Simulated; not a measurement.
# Sn2SeS: a closer look at a trial structure

Aim: for this structure of Sn2SeS, compute bands, density of states and charges, tighten the relaxation, test it by its phonons and get the carriers' masses.

Method: DFT PBE, scalar-relativistic, plane waves, PAW.

1 further run of the same task is left out (set aside as unsound or not needed). Runs told in other sessions of the task aren't counted.

### Step 1. The structure to begin with

Symmetry: Pm, No. 6, monoclinic system. Conventional cell: a = 4.341 Å, b = 4.181 Å, c = 6.310 Å, α = 90.00°, β = 109.06°, γ = 90.00°. Around Sn (site symmetry m) lie 2 S at 2.75 Å and 1 Se at 2.76 Å. Sn (site symmetry m) is surrounded by 1 S at 2.61 Å and 4 Se at 2.91 to 3.14 Å. Se (site symmetry m) has 5 Sn at 2.76 to 3.14 Å in its first shell of neighbours. S (site symmetry m) has 3 Sn at 2.61 to 2.75 Å in its first shell of neighbours.

Coordinates:

```
Sn Se S
1.0
     4.34134    0.00000    0.00000
     0.00000    4.18085    0.00000
    -2.06036    0.00000    5.96466
Sn Se S
2 1 1
Direct
  0.94090 0.50000 0.00114
  0.61992 0.00000 0.48836
  0.06871 0.50000 0.45846
  0.37047 0.00000 0.05205
```

It is the end of an earlier relaxation with the same method, from a generated guess; it is a trial structure. At a tolerance of 0.02 Å it has space group Pm (No. 6); it has 27.07 Å³/atom, an uncorrected energy of -0.43 eV/atom over the elements.

### Step 2. Bands, states and charges

Contents of input.yaml:

```yaml
crystal:
  lattice:
    - [4.3413374, 0.0, 0.0]
    - [0.0, 4.1808532, 0.0]
    - [-2.0603583, 0.0, 5.9646572]
  atoms:
    - { symbol: Sn, position: [0.940901, 0.5, 0.001137] }
    - { symbol: Sn, position: [0.619918, 0.0, 0.488357] }
    - { symbol: Se, position: [0.06871, 0.5, 0.45846] }
    - { symbol: S, position: [0.370471, 0.0, 0.052047] }
basis:
  ecutwfc: 420
kpoints:
  mp_grid: { grid: [10, 10, 6] }
  band_path:
    path:
      - [0.0, 0.0, 0.0]
      - [0.0, 0.5, 0.0]
      - [0.0, 0.5, 0.5]
      - [0.0, 0.0, 0.5]
      - [0.0, 0.0, 0.0]
      - [-0.5, 0.0, 0.5]
      - [-0.5, 0.5, 0.5]
      - [0.0, 0.5, 0.0]
      - [-0.5, 0.5, 0.0]
      - [-0.5, 0.0, 0.0]
      - [0.0, 0.0, 0.0]
    npoints: 14
hamiltonian:
  xc: pbe
scf:
  occupations: { method: gaussian, width: 0.02 }
  n_extra_bands: 10
output:
  forces: true
  stress: true
  eigenvalues: true
  populations: true
  dos: { projected: true, de: 0.02, nscf_kmesh: { grid: [15, 15, 9] } }
  bader: true
```

Command:

```sh
$ dft run input.yaml --threads 1 --pin off --max-ram 3072MiB --backend cpu --events-out ev --progress --plain --runs-dir out
```

Output:

```text
Warning: RAYON_NUM_THREADS=1 ignored (pool sized by the plan → 1); use --threads N
scf.n_extra_bands = 10 over 25 filled bands (N_el = 50.0): the run solves 35 bands
Engine: dft, x86_64-unknown-linux-gnu
Pseudopotentials: kind: paw
Pseudopotential: Sn, paw, valence charge 14, recommended cutoff 420 eV (normal), Sn.paw
Pseudopotential: Se, paw, valence charge 16, recommended cutoff 420 eV (normal), Se.paw
Pseudopotential: S, paw, valence charge 6, recommended cutoff 420 eV (normal), S.paw
Functional definition: PBE
  parameter kappa = 0.804
  parameter beta = 0.06672455060314922
  exchange = pbe_x(kappa = kappa, mu = beta*pi^2/3)
  correlation = pbe_c(beta = beta)
Crystal: 4 atoms, lattice volume = 108.261 Å³
Basis set: ecut = 420 eV, 2111 PW (Γ), exchange–correlation on 60×60×90 points (8 copies of the dense FFT grid, shifted against one another)
Bands: 35, of which v1, the nominal top of the filled ones, is band 25 counted from 1 (24 counted from 0)
Symmetry: 2 space group operations
Space group: Pm (ITA 6), of the structure as read, at distance tolerance 4.8e-5 Å
k-points: 192 of 600 (time reversal used)
Non-local potential: Sn, projectors of the file, l = 0: 2, l = 1: 2, l = 2: 2, l = 3: 2
Non-local potential: Se, projectors of the file, l = 0: 2, l = 1: 2, l = 2: 3, l = 3: 1
Non-local potential: S, projectors of the file, l = 0: 2, l = 1: 2, l = 2: 2
PAW form: soft (Blöchl's): semilocal exchange-correlation on the pseudo side does not see the compensation charge
PAW one-centre angular grid: Sn, 590 points (default); XC on 64 Gauss nodes
PAW one-centre angular grid: Se, 590 points (default); XC on 64 Gauss nodes
PAW one-centre angular grid: S, 110 points (default); XC on 64 Gauss nodes
Initial density: superposition of atomic densities (neutral atoms: chi_scale 0, normalization atom), corrected by the library's trained network
Initial wavefunctions: pseudopotential atomic-orbital guess
Functional: x = pbe(κ = 0.804, μ = 0.2195149727645171), c = pbe(β = 0.06672455060314922)
SCF iter   1: F=—  HF=-18421.283812 eV  |F-HF|=—  |Δ(HF+E_count)|=         —  Δρ=1.31e-3  dr2=2.68e-3  ethr=1.77e-3  ⟨swp⟩=7.5  Hψ=32398  notcnv=0  defer=54
preconditioner: auto → Resta (q_TF=auto, 2.399 Å⁻¹)  ε∞=2.5  [insulator: Δε(μ)=0.478 eV  Ē_g=18.408 eV  σ=0.020 eV  W_gap=1.00  n_scr=26 (ndim 8)  ℏωp=22.6 eV  f_vac=0.000  D(μ)=0.00/eV (n_scr^D=0)  ε∞_Penn≈2.5]
SCF iter   2: F=—  HF=-18421.282587 eV  |F-HF|=—  |Δ(HF+E_count)|=   1.23e-3  Δρ=7.08e-4  dr2=5.80e-4  ethr=5.37e-6  ⟨swp⟩=2.1  Hψ=13479  notcnv=0  defer=630
SCF iter   3: F=—  HF=-18421.282731 eV  |F-HF|=—  |Δ(HF+E_count)|=   1.44e-4  Δρ=2.59e-4  dr2=8.66e-5  ethr=1.16e-6  ⟨swp⟩=2.0  Hψ=10862  notcnv=0  defer=630
SCF iter   4: F=—  HF=-18421.282825 eV  |F-HF|=—  |Δ(HF+E_count)|=   9.43e-5  Δρ=8.78e-5  dr2=8.86e-6  ethr=1.73e-7  ⟨swp⟩=2.0  Hψ=7844  notcnv=0  defer=630
SCF iter   5: F=—  HF=-18421.282827 eV  |F-HF|=—  |Δ(HF+E_count)|=   1.75e-6  Δρ=2.21e-5  dr2=6.50e-7  ethr=1.77e-8  ⟨swp⟩=2.0  Hψ=10799  notcnv=0  defer=630
SCF iter   6: F=-18421.282827 eV  HF=-18421.282827 eV  |F-HF|=4.22e-8  |Δ(HF+E_count)|=   7.46e-8  Δρ=7.29e-6  dr2=5.36e-8  ethr=2.00e-10  ⟨swp⟩=10.4  Hψ=35488  notcnv=0
SCF 1 converged in 6 iterations: F = -18421.282827 eV  dr2 = 5.36e-8
NSCF: frozen V_eff on 141 k-points
NSCF: frozen V_eff on 544 k-points
SCF converged after 6 iterations
Free energy (F): -18421.282827 eV
Harris-Foulkes:  -18421.282827 eV  (|F-HF|=4.22e-8)
Internal energy: -18421.282827 eV  (E = F + TS)
E sigma→0 (E₀):  -18421.282827 eV
Fermi energy:    8.099889 eV
--- Per-component energies (eV) ---
  E_band       = -611.435333
  E_kinetic    = 594.121926
  E_local      = -4798.412669  (includes V_loc(G=0)·N_el)
  E_nonlocal   = -632.774695
  E_hartree    = 2545.124650
  E_xc         = -967.003266
  E_vxc        = -377.627556  (∫ρ·V_xc dr)
  E_paw        = -10778.366310  (= ΣΔE_a)
  E_vpaw       = -486.991157  (= ΣTr[D̂ρ^β])
  E_aug_tail   = -0.000574  (compensation charges beyond the density's cutoff)
  E_ewald      = -4383.971888
  E_smearing   = -0.000000  (= −TS)
  E_closure    = -0.000000  (closes the sum)
  Σ components = -18421.282827   (vs F -18421.282827, Δ=0.00e0)
--- Forces (eV/Å), atoms counted from 1 ---
  atom   1  Sn     0.00008962    -0.00000000     0.00062987
  atom   2  Sn    -0.00477889    -0.00000000    -0.00029291
  atom   3  Se     0.00472911     0.00000000     0.00065392
  atom   4  S     -0.00001450     0.00000000    -0.00096708
  max |Σ_I F_I| component: 2.53e-5 eV/Å
--- Stress (GPa, compression-positive) ---
       -0.001578      -0.000000      -0.008892
       -0.000000       0.001629       0.000000
       -0.008891       0.000000      -0.001582
  P = ⅓ Tr σ = -0.0005 GPa (-0.005 kbar)
--- Band table (eV; the first three rows and the last of 192) ---
  k-point 0: bands = ["-39.4228", "-39.4213", "-39.4118", "-39.3955", "-39.3943", "-13.5143", "-13.5028", "-13.4871", "-13.4663", "-13.4592", "-13.4485", "-13.4434", "-13.4204", "-13.3924", "-13.3916", "-5.6928", "-4.2396", "1.7861", "2.6185", "3.1222", "4.4859", "4.7821", "5.6589", "6.0866", "7.2763", "10.6983", "11.5434", "12.3457", "12.4621", "12.7434", "12.7480", "13.6789", "14.4502", "14.7318", "16.4240"]
  k-point 1: bands = ["-39.4228", "-39.4213", "-39.4118", "-39.3955", "-39.3943", "-13.5139", "-13.5029", "-13.4875", "-13.4646", "-13.4590", "-13.4490", "-13.4437", "-13.4200", "-13.3930", "-13.3921", "-5.6507", "-4.3061", "1.3913", "2.8625", "3.5659", "4.5421", "4.6962", "5.8012", "6.0016", "7.2531", "10.6224", "11.1305", "11.7907", "11.9917", "13.0135", "13.2464", "13.6018", "14.3048", "15.0550", "15.7673"]
  k-point 2: bands = ["-39.4228", "-39.4213", "-39.4118", "-39.3955", "-39.3943", "-13.5132", "-13.5032", "-13.4880", "-13.4606", "-13.4586", "-13.4502", "-13.4445", "-13.4190", "-13.3960", "-13.3915", "-5.5525", "-4.4530", "1.0013", "2.9270", "4.4228", "4.6774", "4.7993", "5.8098", "6.0627", "7.2166", "9.3750", "10.7298", "11.6050", "11.9138", "12.8048", "13.6645", "13.7841", "14.1854", "15.0924", "15.8934"]
  k-point 191: bands = ["-39.4227", "-39.4213", "-39.4117", "-39.3955", "-39.3942", "-13.5236", "-13.4939", "-13.4802", "-13.4695", "-13.4652", "-13.4476", "-13.4328", "-13.4101", "-13.4009", "-13.3919", "-4.4583", "-4.3438", "1.0343", "1.6836", "2.9927", "3.5851", "4.0513", "4.3643", "6.1415", "6.3668", "9.7188", "10.9480", "12.2694", "12.5017", "13.8196", "14.0575", "14.3393", "15.3745", "16.6853", "17.2921"]
--- Löwdin populations: 4 sites ---
  site symbol       q [e]
     0     Sn     13.5665
     1     Sn     13.5987
     2     Se     16.3120
     3      S      6.3898
  spilling = 0.002661 (of n_electrons = 50.000000)
--- Bader charges: 4 sites ---
  site symbol  charge [e]  shift [e]
     0     Sn      0.9225     0.0005
     1     Sn      0.8878     0.0003
     2     Se     -0.8467     0.0002
     3      S     -0.9636     0.0006
  estimated error of the sums over rays = 2.8e-4 e
```

It took 2.1 min on 1 thread of Intel Xeon 6975P-C (Granite Rapids), shared host; peak memory 1.4 GiB.

Site by site:

```tsv
atom	Löwdin electrons	Bader charge (e)	Bader volume (Å³)
Sn1	13.57	+0.92	25.2
Sn2	13.60	+0.89	24.6
Se3	16.31	-0.85	30.4
S4	6.39	-0.96	28.1
```

bands.tsv at the labelled points (eV, zero at the valence-band top; the bands nearest the gap):

```tsv
point	band 22	band 23	band 24	band 25	band 26	band 27	band 28	band 29
Γ	-3.08	-2.21	-1.78	-0.59	2.83	3.68	4.48	4.60
Z	-2.19	-1.76	-0.92	-0.28	0.84	1.38	1.74	2.34
D	-1.97	-1.78	-1.00	-0.76	1.33	1.55	2.11	2.44
B	-2.49	-2.17	-1.59	-0.62	0.47	2.99	3.61	3.99
Γ	-3.08	-2.21	-1.78	-0.59	2.83	3.68	4.48	4.60
A	-2.26	-1.61	-0.63	-0.27	1.38	1.47	1.90	2.70
E	-3.81	-3.50	-1.72	-1.50	1.85	3.08	4.40	4.64
Z	-2.19	-1.76	-0.92	-0.28	0.84	1.38	1.74	2.34
C2	-3.76	-3.39	-2.08	-1.58	2.24	3.50	4.59	4.74
Y2	-2.36	-1.60	-0.87	0.00	1.33	1.43	1.74	2.97
Γ	-3.08	-2.21	-1.78	-0.59	2.83	3.68	4.48	4.60
```

Highest filled and lowest empty level along the path:

```
distance (1/Å)  highest filled (eV)  lowest empty (eV)
          0.00                -0.59               2.83
          0.21                -0.70               2.90
          0.43                -0.87               2.15
          0.64                -0.43               1.07
          0.83                -0.30               0.88
          0.98                -0.46               1.10
          1.13                -0.65               1.32
          1.28                -0.76               1.33
          1.49                -0.16               0.68
          1.71                -0.65               0.86
          1.92                -0.62               0.52
          2.10                -0.64               0.71
          2.26                -0.64               1.99
          2.41                -0.61               2.77
          2.56                -0.59               2.83
          2.78                -0.62               2.32
          3.00                -0.60               1.33
          3.22                -0.24               1.15
          3.44                -0.35               1.19
          3.65                -1.27               2.06
          3.87                -1.55               1.96
          4.08                -1.50               1.85
          4.30                -1.84               2.45
          4.53                -1.67               2.47
          4.75                -0.59               1.08
          4.97                -0.60               1.13
          5.19                -1.65               2.53
          5.40                -1.71               2.57
          5.62                -1.58               2.24
          5.84                -1.55               2.27
          6.05                -1.11               2.29
          6.27                -0.29               1.38
          6.48                -0.05               1.20
          6.70                -0.58               1.53
          6.92                -0.67               2.40
          7.14                -0.59               2.83
```

Counts of states by energy window (eV from the valence-band top), total and by projection:

```csv
from,to,total,Sn 5s,Sn 5p,Se 4p,S 3p
-7,-6,2.13,1.30,0.08,0.27,0.32
-6,-5,0.41,0.22,0.01,0.05,0.05
-5,-4,1.13,0.05,0.42,0.32,0.32
-4,-3,2.74,0.08,0.85,0.80,0.95
-3,-2,3.26,0.13,0.70,1.03,1.32
-2,-1,3.01,0.34,0.53,1.11,0.97
-1,0,1.87,0.38,0.31,0.69,0.44
0,1,0.09,0.01,0.06,0.00,0.01
1,2,1.99,0.09,1.38,0.14,0.15
2,3,2.74,0.08,1.84,0.25,0.29
3,4,2.84,0.07,1.79,0.32,0.33
4,5,2.92,0.04,1.72,0.36,0.31
5,6,1.93,0.01,0.86,0.24,0.15
```

Below -7 eV lie 35 or so more states.

(Continued in part 2 of 3.)
